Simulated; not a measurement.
# Hg2SeCl6: a short molecular-dynamics run

A trajectory of Hg2SeCl6, a defect cell with 9 atoms that was not relaxed first: 20 steps of 1.5 fs at constant energy, with velocities drawn for 100 K.

Program: an electronic-structure code. Level of theory: DFT PBE, plane waves, PAW, scalar-relativistic, no spin polarisation. These are calculated values, not measurements.

### 1 Starting point

The cell holds 9 atoms (Cl6Hg2Se): a = 6.964 Å, b = 6.876 Å, c = 7.092 Å, α = 61.85°, β = 61.09°, γ = 61.45°.

Structure file:

```xyz
9
Lattice="-0.0883 4.9734 4.8741 4.8683 -0.0700 4.8559 4.9694 5.0562 -0.1711" Properties=species:S:1:pos:R:3 pbc="T T T"
Hg    2.4078    2.4327    2.4277
Hg    7.3344    7.4080    7.1365
Se    4.7795    4.9299    9.6940
Cl    2.3379    5.0084    4.8215
Cl    4.8458    2.3466    4.7978
Cl    7.5200    4.9707    4.7182
Cl    4.8923    7.6276    4.6638
Cl    4.9019    5.1232    2.2536
Cl    4.8682    4.8721    7.3892
```

### 2 Molecular dynamics

Contents of input.yaml:

```yaml
crystal:
  lattice:
    - [-0.088264, 4.973416, 4.874127]
    - [4.868335, -0.069997, 4.855859]
    - [4.969421, 5.056235, -0.171083]
  atoms:
    - { symbol: Hg, position: [0.250987, 0.256401, 0.237798] }
    - { symbol: Hg, position: [0.73829, 0.755, 0.749368] }
    - { symbol: Se, position: [0.999103, 0.993701, 0.006039] }
    - { symbol: Cl, position: [0.758146, 0.240667, 0.248142] }
    - { symbol: Cl, position: [0.239644, 0.755903, 0.238849] }
    - { symbol: Cl, position: [0.231152, 0.766622, 0.766333] }
    - { symbol: Cl, position: [0.753153, 0.231617, 0.770948] }
    - { symbol: Cl, position: [0.257491, 0.232525, 0.763187] }
    - { symbol: Cl, position: [0.752505, 0.774626, 0.234132] }
kpoints:
  mp_grid: { grid: [3, 3, 3] }
magnetization:
  spin_polarized: false
scf:
  occupations: { method: fermi_dirac, width: 0.1 }
hamiltonian:
  pseudopotentials: { kind: paw }
  xc: pbe
basis:
  ecutwfc: 420
md:
  timestep: 1.5
  n_steps: 20
  ensemble: nve
  temperature: 100.0
  initial_velocities: maxwell_boltzmann
  seed: 493643
```

Launch:

```console
$ dft run input.yaml --threads 2 --pin off --max-ram 2560MiB --backend cpu --events-out ev --progress --plain --runs-dir out
```

Standard output (excerpt; [...] marks lines left out):

```text
Warning: md: disabling space-group detection — thermal motion breaks the input geometry's symmetry, so no spatial operation reduces the k-mesh or symmetrises the density; time reversal is kept, so that k and −k are solved as one point where they differ and the mesh holds both, and exact [...]
Warning: RAYON_NUM_THREADS=2 ignored (pool sized by the plan → 2); use --threads N
[...]
Pseudopotentials: kind: paw
Pseudopotential: Hg, paw, valence charge 20, recommended cutoff 420 eV (normal), Hg.paw
Pseudopotential: Se, paw, valence charge 16, recommended cutoff 420 eV (normal), Se.paw
Pseudopotential: Cl, paw, valence charge 7, recommended cutoff 420 eV (normal), Cl.paw
Functional definition: PBE
[...]
Crystal: 9 atoms, lattice volume = 247.995 Å³
Basis set: ecut = 420 eV, 4847 PW (Γ), exchange–correlation on 96×96×96 points (8 copies of the dense FFT grid, shifted against one another)
Bands: 59, of which v1, the nominal top of the filled ones, is band 49 counted from 1 (48 counted from 0)
Symmetry: 1 space group operations
k-points: 14 of 27 (time reversal used)
[...]
SCF iter   1: F=—  HF=-39574.407896 eV  |F-HF|=—  |Δ(HF+E_count)|=         —  Δρ=1.64e-3  dr2=1.18e-2  ethr=1.77e-3  ⟨swp⟩=7.9  Hψ=3259  notcnv=0  defer=9
[...]
md step     0: t =     0.00 fs  T =   100.0 K  F+E_penalty+E_count = -39574.40820252 eV  E_kin = 0.103408 eV  conserved = -39574.30479452 eV  (9 SCF iters)
[...]
md step     4: t =     6.00 fs  T =   123.1 K  F+E_penalty+E_count = -39574.43212104 eV  E_kin = 0.127286 eV  conserved = -39574.30483540 eV  (7 SCF iters)
[...]
md step     5: t =     7.50 fs  T =   128.6 K  F+E_penalty+E_count = -39574.43786520 eV  E_kin = 0.133020 eV  conserved = -39574.30484511 eV  (2 SCF iters)
[...]
SCF iter   2: F=—  HF=-39574.443186 eV  |F-HF|=—  |Δ(HF+E_count)|=   1.92e-9  Δρ=1.74e-6  dr2=1.39e-8  ethr=2.15e-11  ⟨swp⟩=2.0  Hψ=1544  notcnv=0  defer=23
```

### 3 The output, continued

Output, continued (excerpt; [...] marks lines left out):

```text
SCF iter   3: F=-39574.443186 eV  HF=-39574.443186 eV  |F-HF|=4.73e-10  |Δ(HF+E_count)|=   4.17e-9  Δρ=3.78e-7  dr2=6.79e-10  ethr=9.18e-12  ⟨swp⟩=2.0  Hψ=2898  notcnv=0
[...]
md step     6: t =     9.00 fs  T =   133.8 K  F+E_penalty+E_count = -39574.44318637 eV  E_kin = 0.138332 eV  conserved = -39574.30485397 eV  (3 SCF iters)
[...]
md step     9: t =    13.50 fs  T =   145.4 K  F+E_penalty+E_count = -39574.45524258 eV  E_kin = 0.150370 eV  conserved = -39574.30487278 eV  (2 SCF iters)
[...]
md step    12: t =    18.00 fs  T =   149.5 K  F+E_penalty+E_count = -39574.45947168 eV  E_kin = 0.154595 eV  conserved = -39574.30487673 eV  (2 SCF iters)
[...]
md step    15: t =    22.50 fs  T =   145.3 K  F+E_penalty+E_count = -39574.45507616 eV  E_kin = 0.150210 eV  conserved = -39574.30486639 eV  (3 SCF iters)
[...]
md step    20: t =    30.00 fs  T =   123.6 K  F+E_penalty+E_count = -39574.43265534 eV  E_kin = 0.127827 eV  conserved = -39574.30482812 eV  (8 SCF iters)
SCF converged after 8 iterations
Free energy (F): -39574.432655 eV
[...]
E sigma→0 (E₀):  -39574.351969 eV
Entropy (-TS):   -0.161373 eV (-17.930 meV/atom)
Fermi energy:    3.926324 eV
[...]
--- Forces (eV/Å), atoms counted from 1 ---
  atom   1  Hg    -0.03040135    -0.06843426     0.03346285
  atom   2  Hg     0.03476319    -0.04382759    -0.00788084
  atom   3  Se     0.30617195     0.33889250     0.07655556
  atom   4  Cl    -0.47222868     0.06865743     0.08827807
  atom   5  Cl     0.02396808    -0.26305652    -0.00298900
  atom   6  Cl     0.32561472    -0.10170378     0.04390732
  atom   7  Cl    -0.02913444     0.02316921     0.12082224
  atom   8  Cl    -0.04783774     0.02750925    -0.52238168
[...]
--- MD trajectory: 20 steps, t = 0.0 → 30.0 fs ---
  final state: T = 123.6 K   F+E_penalty+E_count = -39574.43265534 eV   E_kin = 0.127827 eV
  conserved energy: peak-to-peak 8.258e-5 eV (9.175e-6 eV/atom) over 30.0 fs
```

Run time: 2.1 min. Hardware: 2 threads of Arm Neoverse V1, shared host; peak memory 0.66 GiB.

### 4 The trajectory

The trajectory, every 2 steps (energies from step 0); msd is the mean square displacement from the start, the centre of mass held:

```
time (fs)  T (K)  potential energy change (meV/atom)  total energy change (meV/atom)  msd Cl (Å²)  msd Se (Å²)  msd Hg (Å²)
      0.0    100                                 0.0                            0.00        0.000        0.000        0.000
      3.0    111                                -1.3                            0.00        0.000        0.000        0.000
      6.0    123                                -2.7                            0.00        0.000        0.000        0.000
      9.0    134                                -3.9                           -0.01        0.001        0.000        0.000
     12.0    142                                -4.9                           -0.01        0.001        0.000        0.000
     15.0    148                                -5.5                           -0.01        0.002        0.000        0.000
     18.0    149                                -5.7                           -0.01        0.003        0.001        0.000
     21.0    148                                -5.5                           -0.01        0.005        0.001        0.000
     24.0    142                                -4.9                           -0.01        0.006        0.001        0.000
     27.0    134                                -3.9                           -0.01        0.008        0.001        0.000
     30.0    124                                -2.7                            0.00        0.010        0.002        0.000
```

time (fs), T (K) and a bar:
```
      0.0        100 
      1.5        106 ###
      3.0        111 #######
      4.5        117 ##########
      6.0        123 ##############
      7.5        129 #################
      9.0        134 ####################
     10.5        138 #######################
     12.0        142 ##########################
     13.5        145 ############################
     15.0        148 #############################
     16.5        149 ##############################
     18.0        149 ##############################
     19.5        149 ##############################
     21.0        148 #############################
     22.5        145 ###########################
     24.0        142 ##########################
     25.5        138 #######################
     27.0        134 #####################
     28.5        129 ##################
     30.0        124 ##############
```

### 5 Frames from the trajectory

Extended XYZ, with forces in eV/Å:

```xyz
9
Lattice="-0.088 4.973 4.874 4.868 -0.070 4.856 4.969 5.056 -0.171" Properties=species:S:1:pos:R:3:forces:R:3 pbc="T T T" time_fs=3.0 T=111 dE=-0.0118
Hg    2.407    2.432    2.429   -0.049   -0.060    0.020
Hg    7.336    7.407    7.135    0.046   -0.033    0.004
Se    4.776    4.927    9.695    0.444   -0.107    0.542
Cl    2.345    5.010    4.819    0.216    0.042    0.124
Cl    4.840    2.353    4.796   -0.004    0.268   -0.058
Cl    7.511    4.976    4.716   -0.672   -0.003   -0.126
Cl    4.894    7.631    4.665    0.045   -0.161    0.135
Cl    4.912    5.121    2.263    0.091   -0.009    0.062
Cl    4.869    4.872    7.387   -0.118    0.064   -0.702
9
Lattice="-0.088 4.973 4.874 4.868 -0.070 4.856 4.969 5.056 -0.171" Properties=species:S:1:pos:R:3:forces:R:3 pbc="T T T" time_fs=7.5 T=129 dE=-0.0297
Hg    2.406    2.432    2.430   -0.047   -0.062    0.021
Hg    7.338    7.405    7.133    0.046   -0.035    0.003
Se    4.771    4.923    9.696    0.458   -0.018    0.507
Cl    2.356    5.013    4.816    0.088    0.047    0.121
Cl    4.831    2.363    4.792    0.001    0.178   -0.050
Cl    7.496    4.985    4.713   -0.521   -0.022   -0.101
Cl    4.898    7.636    4.667    0.030   -0.144    0.135
Cl    4.926    5.119    2.277    0.069   -0.004   -0.046
Cl    4.870    4.873    7.381   -0.124    0.059   -0.590
9
Lattice="-0.088 4.973 4.874 4.868 -0.070 4.856 4.969 5.056 -0.171" Properties=species:S:1:pos:R:3:forces:R:3 pbc="T T T" time_fs=12.0 T=142 dE=-0.0438
Hg    2.405    2.431    2.431   -0.045   -0.063    0.022
Hg    7.340    7.403    7.131    0.044   -0.037    0.002
Se    4.767    4.918    9.700    0.449    0.070    0.443
Cl    2.368    5.017    4.814   -0.043    0.051    0.117
Cl    4.822    2.374    4.788    0.006    0.082   -0.041
Cl    7.477    4.993    4.708   -0.346   -0.040   -0.074
Cl    4.901    7.639    4.670    0.016   -0.117    0.134
Cl    4.942    5.116    2.292    0.046    0.001   -0.156
Cl    4.870    4.874    7.372   -0.127    0.053   -0.446
9
Lattice="-0.088 4.973 4.874 4.868 -0.070 4.856 4.969 5.056 -0.171" Properties=species:S:1:pos:R:3:forces:R:3 pbc="T T T" time_fs=15.0 T=148 dE=-0.0494
Hg    2.404    2.430    2.432   -0.043   -0.064    0.023
Hg    7.341    7.402    7.129    0.043   -0.038    0.001
Se    4.765    4.916    9.702    0.433    0.125    0.389
Cl    2.375    5.019    4.813   -0.129    0.054    0.113
Cl    4.817    2.381    4.786    0.010    0.016   -0.035
Cl    7.464    4.999    4.705   -0.223   -0.052   -0.055
Cl    4.904    7.641    4.672    0.007   -0.095    0.133
Cl    4.952    5.114    2.301    0.031    0.005   -0.228
Cl    4.869    4.875    7.365   -0.128    0.048   -0.340
9
Lattice="-0.088 4.973 4.874 4.868 -0.070 4.856 4.969 5.056 -0.171" Properties=species:S:1:pos:R:3:forces:R:3 pbc="T T T" time_fs=18.0 T=149 dE=-0.0513
Hg    2.403    2.430    2.433   -0.041   -0.065    0.024
Hg    7.343    7.400    7.128    0.041   -0.039    0.000
Se    4.764    4.913    9.705    0.412    0.177    0.329
Cl    2.383    5.022    4.812   -0.210    0.058    0.109
Cl    4.811    2.389    4.783    0.013   -0.048   -0.029
Cl    7.449    5.004    4.702   -0.101   -0.063   -0.036
Cl    4.906    7.643    4.675   -0.002   -0.071    0.131
Cl    4.962    5.112    2.309    0.015    0.009   -0.298
Cl    4.868    4.876    7.356   -0.127    0.043   -0.231
9
Lattice="-0.088 4.973 4.874 4.868 -0.070 4.856 4.969 5.056 -0.171" Properties=species:S:1:pos:R:3:forces:R:3 pbc="T T T" time_fs=22.5 T=145 dE=-0.0469
Hg    2.402    2.429    2.434   -0.038   -0.066    0.027
Hg    7.345    7.398    7.126    0.039   -0.041   -0.003
Se    4.763    4.909    9.711    0.374    0.247    0.234
Cl    2.393    5.026    4.811   -0.323    0.062    0.102
Cl    4.802    2.401    4.779    0.017   -0.138   -0.019
Cl    7.428    5.012    4.697    0.074   -0.079   -0.006
Cl    4.910    7.646    4.679   -0.014   -0.034    0.128
Cl    4.978    5.109    2.320   -0.009    0.016   -0.394
Cl    4.867    4.877    7.343   -0.123    0.035   -0.069
9
Lattice="-0.088 4.973 4.874 4.868 -0.070 4.856 4.969 5.056 -0.171" Properties=species:S:1:pos:R:3:forces:R:3 pbc="T T T" time_fs=27.0 T=134 dE=-0.0351
Hg    2.401    2.428    2.435   -0.033   -0.068    0.031
Hg    7.347    7.396    7.124    0.036   -0.043   -0.006
Se    4.762    4.906    9.717    0.334    0.306    0.138
Cl    2.401    5.030    4.811   -0.419    0.066    0.094
Cl    4.794    2.411    4.775    0.021   -0.218   -0.009
Cl    7.407    5.019    4.693    0.233   -0.093    0.024
Cl    4.913    7.648    4.684   -0.024    0.002    0.124
Cl    4.994    5.106    2.329   -0.032    0.023   -0.477
Cl    4.864    4.879    7.329   -0.116    0.025    0.081
9
Lattice="-0.088 4.973 4.874 4.868 -0.070 4.856 4.969 5.056 -0.171" Properties=species:S:1:pos:R:3:forces:R:3 pbc="T T T" time_fs=30.0 T=124 dE=-0.0245
Hg    2.400    2.428    2.436   -0.030   -0.068    0.033
Hg    7.349    7.395    7.122    0.035   -0.044   -0.008
Se    4.762    4.905    9.721    0.306    0.339    0.077
Cl    2.405    5.033    4.811   -0.472    0.069    0.088
Cl    4.788    2.417    4.772    0.024   -0.263   -0.003
Cl    7.393    5.024    4.689    0.326   -0.102    0.044
Cl    4.915    7.649    4.688   -0.029    0.023    0.121
Cl    5.004    5.105    2.334   -0.048    0.028   -0.522
Cl    4.862    4.880    7.320   -0.111    0.019    0.170
```

### 6 Summary of results

```
                             quantity                            value
                               length               20 steps of 1.5 fs
     temperature, first and last step                    100 and 124 K
             temperature, second half    mean 141 K, from 124 to 149 K
        potential energy, second half       -5 meV/atom from the start
   largest change of the total energy                    0.01 meV/atom
mean square displacement, second half  Cl 0.006, Se 0.001, Hg 0.000 Å²
```

What this shows: The temperature starts at 100 K and averages 141 K in the second half, where it ranges from 124 to 149 K; the start was no minimum (force components up to 0.8 eV/Å), and the potential energy that it sheds (5 meV/atom) turns into motion. The total energy strays from its start by at most 0.01 meV/atom, under 0.1 % of the mean kinetic energy, so a step of 1.5 fs is short enough over this time. No atom gets farther than 0.14 Å from its start, with the drift of the whole removed, against a typical distance of 2.4 Å between sites at the start. Averages from a run of 30 fs with 9 atoms are rough.
